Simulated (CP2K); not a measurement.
**InSiH4Cl (SMILES [SiH3][InH][Cl]): PM6**

What is the energy change on altering one bond length of InSiH4Cl at PM6? 

The results are computed with CP2K 2026.2.

5 further runs of the same task are left out: 3 that didn't finish, 2 set aside as unsound or not needed.

## (1) The system as given

The species is InSiH4Cl (7 atoms), meant as a singlet with charge 0. SMILES: `[SiH3][InH][Cl]`. Geometry: a GFN2-xTB relaxation, a rough one for these elements and not checked as a minimum.

Bond lengths: Si1–In2 2.600 Å, In2–Cl3 2.324 Å, Si1–H4 1.472 Å, Si1–H5 1.469 Å, Si1–H6 1.472 Å, In2–H7 1.786 Å. Angles: Si1–In2–Cl3 119.3°, Si1–In2–H7 132.5°, Cl3–In2–H7 108.2°, In2–Si1–H4 106.8°, In2–Si1–H5 112.1°, In2–Si1–H6 109.9°, H4–Si1–H5 109.5°, H4–Si1–H6 109.4°, H5–Si1–H6 109.1°.

## (2) A single-point energy at PM6

Contents of molecule.xyz:

```xyz
7

Si    -0.996020     0.610500    -0.423470
In     1.220080    -0.511730     0.343870
Cl     1.129860    -2.357110     1.754100
H     -2.006020    -0.456920    -0.512570
H     -0.859460     1.265780    -1.731070
H     -1.424440     1.607340     0.571960
H      2.936010    -0.157860    -0.002820
```

Contents of job.inp:

```
&GLOBAL
  PROJECT_NAME job
  RUN_TYPE ENERGY
  PRINT_LEVEL MEDIUM
&END

&FORCE_EVAL
  METHOD QUICKSTEP
  &DFT
    ! Quickstep
    &QS
      METHOD PM6
      EPS_DEFAULT 1.0E-10
      &SE
        &COULOMB
          CUTOFF [angstrom] 50
          RC_RANGE [angstrom] 0
        &END
        &EXCHANGE
          CUTOFF [angstrom] 50
          RC_RANGE [angstrom] 0
        &END
      &END
    &END
    &POISSON
      PERIODIC NONE
      POISSON_SOLVER ANALYTIC
    &END
    ! self-consistent field
    &SCF
      SCF_GUESS ATOMIC
      EPS_SCF 1.0E-06
      MAX_SCF 50
      &OT
        MINIMIZER DIIS
        PRECONDITIONER FULL_ALL
      &END
      &OUTER_SCF
        EPS_SCF 1.0E-06
        MAX_SCF 10
      &END
    &END
    ! extra output
    &PRINT
      &MOMENTS
        PERIODIC F
        REFERENCE COM
        MAX_MOMENT 1
      &END
      &MO_CUBES
        NLUMO 3
        NHOMO -1
        WRITE_CUBE F
      &END
      &HIRSHFELD OFF
      &END
    &END
  &END
  ! structure
  &SUBSYS
    ! vacuum box
    &CELL
      ABC 12.9 12 11.5
      PERIODIC NONE
    &END
    &TOPOLOGY
      COORD_FILE_NAME molecule.xyz
      COORD_FILE_FORMAT XYZ
      &CENTER_COORDINATES
      &END
    &END
  &END
&END
```

Launch:

```bash
$ OMP_NUM_THREADS=1 cp2k.psmp job.inp > job.out
```

Standard output:

```text
CP2K| version string:                                       CP2K version 2026.2
 CP2K| Input file name                                                   job.inp

 GLOBAL| Basis set file name                                           BASIS_SET
 GLOBAL| Potential file name                                           POTENTIAL
 GLOBAL| Coordinate file name                                       molecule.xyz
 GLOBAL| Method name                                                        CP2K
 GLOBAL| Project name                                                        job
 GLOBAL| Run type                                                         ENERGY
 GLOBAL| FFT library                                                       FFTW3
 GLOBAL| Diagonalization library                                       ScaLAPACK
 GLOBAL| Global print level                                               MEDIUM
 GLOBAL| Total number of message passing processes                             1
 GLOBAL| Number of threads for this process                                    1
 GLOBAL| CPU model name                                                  UNKNOWN

 CELL| Volume [angstrom^3]:                                          1780.200000
 CELL| Vector a [angstrom]:      12.900     0.000     0.000   |a| =    12.900000
 CELL| Vector b [angstrom]:       0.000    12.000     0.000   |b| =    12.000000
 CELL| Vector c [angstrom]:       0.000     0.000    11.500   |c| =    11.500000
 CELL| Angle (b,c), alpha [degree]:                                    90.000000
 CELL| Angle (a,c), beta  [degree]:                                    90.000000
 CELL| Angle (a,b), gamma [degree]:                                    90.000000
 CELL| Numerically orthorhombic:                                             YES
 CELL| Periodicity                                                          NONE

 GENERATE|  Preliminary Number of Bonds generated:                             0
 GENERATE|  Achieved consistency in connectivity generation.

                                   2008 - 2015

 SEMIEMPIRICAL|                             Coulomb Integral cutoff/taper values
 SEMIEMPIRICAL| Cutoff [a.u.]                                             94.486
 SEMIEMPIRICAL| Taper  [a.u.]                                             94.486
 SEMIEMPIRICAL| Range  [a.u.]                                              0.000

 SEMIEMPIRICAL|                            Exchange Integral cutoff/taper values
 SEMIEMPIRICAL| Cutoff [a.u.]                                             94.486
 SEMIEMPIRICAL| Taper  [a.u.]                                             94.486
 SEMIEMPIRICAL| Range  [a.u.]                                              0.000

 ATOMIC KIND INFORMATION

  1. Atomic kind: Si                                    Number of atoms:       1

     Orbital Basis Set                                            Silicon_STO-6G

       Number of orbital shell sets:                                           3
       Number of orbital shells:                                               3
       Number of primitive Cartesian functions:                               18
       Number of Cartesian basis functions:                                   10
       Number of spherical basis functions:                                    9
       Norm type:                                                              2

     AE Potential information for                                        Silicon
       Gaussian exponent of the core charge distribution:               1.623245
       Electronic configuration (s p d ...):                       2   2   0   0

  2. Atomic kind: In                                    Number of atoms:       1

     Orbital Basis Set                                             Indium_STO-6G

       Number of orbital shell sets:                                           2
       Number of orbital shells:                                               2
       Number of primitive Cartesian functions:                               12
       Number of Cartesian basis functions:                                    4
       Number of spherical basis functions:                                    4
       Norm type:                                                              2

     AE Potential information for                                         Indium
       Gaussian exponent of the core charge distribution:               0.964506
       Electronic configuration (s p d ...):                       2   1   0   0

  3. Atomic kind: Cl                                    Number of atoms:       1

     Orbital Basis Set                                           Chlorine_STO-6G

       Number of orbital shell sets:                                           3
       Number of orbital shells:                                               3
       Number of primitive Cartesian functions:                               18
       Number of Cartesian basis functions:                                   10
       Number of spherical basis functions:                                    9
       Norm type:                                                              2

     AE Potential information for                                       Chlorine
       Gaussian exponent of the core charge distribution:               2.040608
       Electronic configuration (s p d ...):                       2   5   0   0

  4. Atomic kind: H                                     Number of atoms:       4

     Orbital Basis Set                                           Hydrogen_STO-6G

       Number of orbital shell sets:                                           1
       Number of orbital shells:                                               1
       Number of primitive Cartesian functions:                                6
       Number of Cartesian basis functions:                                    1
       Number of spherical basis functions:                                    1
       Norm type:                                                              2

     AE Potential information for                                       Hydrogen
       Gaussian exponent of the core charge distribution:              12.500000
       Electronic configuration (s p d ...):                       1   0   0   0

 MOLECULE KIND INFORMATION

 All atoms are their own molecule, skipping detailed information

 TOTAL NUMBERS AND MAXIMUM NUMBERS

  Total number of            - Atomic kinds:                                   4
                             - Atoms:                                          7
                             - Shell sets:                                    12
                             - Shells:                                        12
                             - Primitive Cartesian functions:                 72
                             - Cartesian basis functions:                     28
                             - Spherical basis functions:                     26

  Maximum angular momentum of the orbital basis functions:                     2

 MODULE QUICKSTEP: ATOMIC COORDINATES IN ANGSTROM

   Atom Kind Element         X             Y             Z       Z(eff)     Mass
      1    1 Si   14      4.988985      6.985385      5.315015   4.0000  28.0855
      2    2 In   49      7.205085      5.863155      6.082355   3.0000 114.8180
      3    3 Cl   17      7.114865      4.017775      7.492585   7.0000  35.4530
      4    4 H     1      3.978985      5.917965      5.225915   1.0000   1.0079
      5    4 H     1      5.125545      7.640665      4.007415   1.0000   1.0079
      6    4 H     1      4.560565      7.982225      6.310445   1.0000   1.0079
      7    4 H     1      8.921015      6.217025      5.735665   1.0000   1.0079

 SCF PARAMETERS         Density guess:                                    ATOMIC
                        --------------------------------------------------------
                        max_scf:                                              50
                        max_scf_history:                                       0
                        max_diis:                                              4
                        --------------------------------------------------------
                        eps_scf:                                        1.00E-06
                        eps_scf_history:                                0.00E+00
                        eps_diis:                                       0.00E+00
                        eps_eigval:                                     1.00E-05
                        --------------------------------------------------------
                        level_shift [a.u.]:                             0.000000
                        --------------------------------------------------------
                        Outer loop SCF in use
                        No variables optimised in outer loop
                        eps_scf                                         1.00E-06
                        max_scf                                               10
                        No outer loop optimization
                        step_size                                       5.00E-01

 PW_GRID| Information for grid number                                          1
 PW_GRID| Cutoff [a.u.]                                                      1.0
 PW_GRID| spherical cutoff:                                                   NO
 PW_GRID|   Bounds   1             -6       5                Points:          12
 PW_GRID|   Bounds   2             -6       5                Points:          12
 PW_GRID|   Bounds   3             -4       4                Points:           9
 PW_GRID| Volume element (a.u.^3)   9.270         Volume (a.u.^3)     12013.3852
 PW_GRID| Grid span                                                    FULLSPACE

 POISSON| Solver                                                        ANALYTIC
 POISSON| Periodicity                                                       NONE

 Extrapolation method: initial_guess

 Number of electrons:                                                         18
 Number of occupied orbitals:                                                  9
 Number of molecular orbitals:                                                 9

 Number of orbital functions:                                                 26
 Number of independent orbital functions:                                     26

 SCF WAVEFUNCTION OPTIMIZATION

  ----------------------------------- OT ---------------------------------------
  Minimizer      : DIIS                : direct inversion
                                         in the iterative subspace
                                         using   7 DIIS vectors
                                         safer DIIS on
  Preconditioner : FULL_ALL            : diagonalization, state selective
  Precond_solver : DEFAULT
  stepsize       :    0.15000000                  energy_gap     :    0.08000000
  eps_taylor     :   0.10000E-15                  max_taylor     :             4
  ----------------------------------- OT ---------------------------------------

  Step     Update method      Time    Convergence         Total energy    Change
  ------------------------------------------------------------------------------
     1 OT DIIS     0.15E+00    0.0     0.24871120       -13.6107260170 -1.36E+01
     2 OT DIIS     0.15E+00    0.0     0.18682117       -14.6363254309 -1.03E+00
     3 OT DIIS     0.15E+00    0.0     0.15763124       -15.1894388467 -5.53E-01
     4 OT DIIS     0.15E+00    0.0     0.14747256       -15.4228274439 -2.33E-01
     5 OT DIIS     0.15E+00    0.0     0.14531743       -15.6911891868 -2.68E-01
     6 OT DIIS     0.15E+00    0.0     0.12022345       -15.8034746176 -1.12E-01
     7 OT DIIS     0.15E+00    0.0     0.05800678       -15.9715107066 -1.68E-01
     8 OT DIIS     0.15E+00    0.0     0.05278846       -15.9986911120 -2.72E-02
     9 OT DIIS     0.15E+00    0.0     0.07297729       -15.9799588111  1.87E-02
    10 OT DIIS     0.15E+00    0.0     0.07104251       -16.0007000053 -2.07E-02
[... 36 lines of this table left out ...]
    47 OT DIIS     0.15E+00    0.0     0.00002090       -16.0568120911 -6.22E-08
    48 OT DIIS     0.15E+00    0.0     0.00001649       -16.0568122059 -1.15E-07
    49 OT DIIS     0.15E+00    0.0     0.00001623       -16.0568122113 -5.41E-09
    50 OT DIIS     0.15E+00    0.0     0.00001111       -16.0568122284 -1.71E-08

  Leaving inner SCF loop after reaching    50 steps.

  Core-core repulsion energy [eV]:                            519.91642722717222
  Core Hamiltonian energy [eV]:                              -665.10607652024623
  Two-electron integral energy [eV]:                         -583.47686353559027
  Electronic energy [eV]:                                    -956.84450828804131

  Total energy [eV]:                                         -436.92808106086920

  Atomic reference energy [eV]:                               436.44183403530991
  Heat of formation [kcal/mol]:                               -11.21312367944260

  outer SCF iter =    1 RMS gradient =   0.11E-04 energy =        -16.0568122284

  ----------------------------------- OT ---------------------------------------
  Minimizer      : DIIS                : direct inversion
                                         in the iterative subspace
                                         using   7 DIIS vectors
                                         safer DIIS on
  Preconditioner : FULL_ALL            : diagonalization, state selective
  Precond_solver : DEFAULT
  stepsize       :    0.15000000                  energy_gap     :    0.08000000
  eps_taylor     :   0.10000E-15                  max_taylor     :             4
  ----------------------------------- OT ---------------------------------------

  Step     Update method      Time    Convergence         Total energy    Change
  ------------------------------------------------------------------------------
     1 OT DIIS     0.15E+00    0.0     0.00004765       -16.0568122494 -2.10E-08
     2 OT DIIS     0.15E+00    0.0     0.00002917       -16.0568123135 -6.41E-08
     3 OT DIIS     0.15E+00    0.0     0.00000625       -16.0568123532 -3.97E-08
     4 OT DIIS     0.15E+00    0.0     0.00000189       -16.0568123556 -2.38E-09
     5 OT DIIS     0.15E+00    0.0     0.00000063       -16.0568123559 -2.53E-10

  *** SCF run converged in     5 steps ***

  Core-core repulsion energy [eV]:                            519.91642722717222
  Core Hamiltonian energy [eV]:                              -665.10545526479223
  Two-electron integral energy [eV]:                         -583.47811298135946
  Electronic energy [eV]:                                    -956.84451175547190

  Total energy [eV]:                                         -436.92808452829973

  Atomic reference energy [eV]:                               436.44183403530991
  Heat of formation [kcal/mol]:                               -11.21320364029611

  outer SCF iter =    2 RMS gradient =   0.63E-06 energy =        -16.0568123559
  outer SCF loop converged in   2 iterations or   55 steps

 POPULATION ANALYSIS

  # Atom   Element   Kind        Atomic population                    Net charge
       1      Si        1                 3.827440                      0.172560
       2      In        2                 2.743794                      0.256206
       3      Cl        3                 7.452809                     -0.452809
       4      H         4                 1.008149                     -0.008149
       5      H         4                 1.013186                     -0.013186
       6      H         4                 1.011462                     -0.011462
       7      H         4                 0.943159                      0.056841
 # Total charge                          18.000000                      0.000000

 SE_DIPOLE| Dipole type                                             non-periodic
 SE_DIPOLE| Moment [a.u.]           0.10739940      -1.40437116       1.06132191
 SE_DIPOLE| Moment [Debye]          0.27298201      -3.56955509       2.69761097
 SE_DIPOLE| Derivative [a.u.]       0.00000000       0.00000000       0.00000000

 *** WARNING in qs_scf_post_se.F:140 :: Printing of MO cube files not ***
 *** implemented for Semi-Empirical method.                           ***

 ENERGY| Total FORCE_EVAL ( QS ) energy [hartree]            -16.056812355870925

 MEMORY| Estimated peak process memory [MiB]                                 139

 -------------------------------------------------------------------------------
 ----                             MULTIGRID INFO                            ----
 -------------------------------------------------------------------------------
 total grid count     :          2970              cutoff [a.u.]            1.00

 -------------------------------------------------------------------------------
 -                                                                             -
 -                                T I M I N G                                  -
 -                                                                             -
 -------------------------------------------------------------------------------
 SUBROUTINE                       CALLS  ASD         SELF TIME        TOTAL TIME
                                MAXIMUM       AVERAGE  MAXIMUM  AVERAGE  MAXIMUM
 CP2K                                 1  1.0    0.004    0.004    0.607    0.607
 qs_energies                          1  2.0    0.000    0.000    0.595    0.595
 scf_env_do_scf                       1  3.0    0.000    0.000    0.590    0.590
 scf_env_do_scf_inner_loop           55  4.0    0.004    0.004    0.577    0.577
 qs_scf_new_mos                      55  5.0    0.000    0.000    0.518    0.518
 qs_scf_loop_do_ot                   55  6.0    0.000    0.000    0.517    0.517
 ot_scf_mini                         55  7.0    0.001    0.001    0.493    0.493
 dbcsr_multiply_generic            1185 10.3    0.029    0.029    0.447    0.447
 ot_mini                             55  8.0    0.000    0.000    0.338    0.338
 qs_ot_get_derivative                55  9.0    0.000    0.000    0.261    0.261
 qs_ot_get_derivative_diag           49 10.0    0.001    0.001    0.189    0.189
 make_m2s                          2370 11.3    0.014    0.014    0.179    0.179
 multiply_cannon                   1185 11.3    0.076    0.076    0.128    0.128
 qs_ot_get_p                         57  7.9    0.000    0.000    0.113    0.113
 make_images                       2370 12.3    0.034    0.034    0.097    0.097
 -------------------------------------------------------------------------------

 -------------------------------------------------------------------------------
```

Run time: 1 s. Hardware: 1 thread of Arm Neoverse N1, shared host; peak memory 0.14 GiB.

(Part 1 of 2 ends here.)
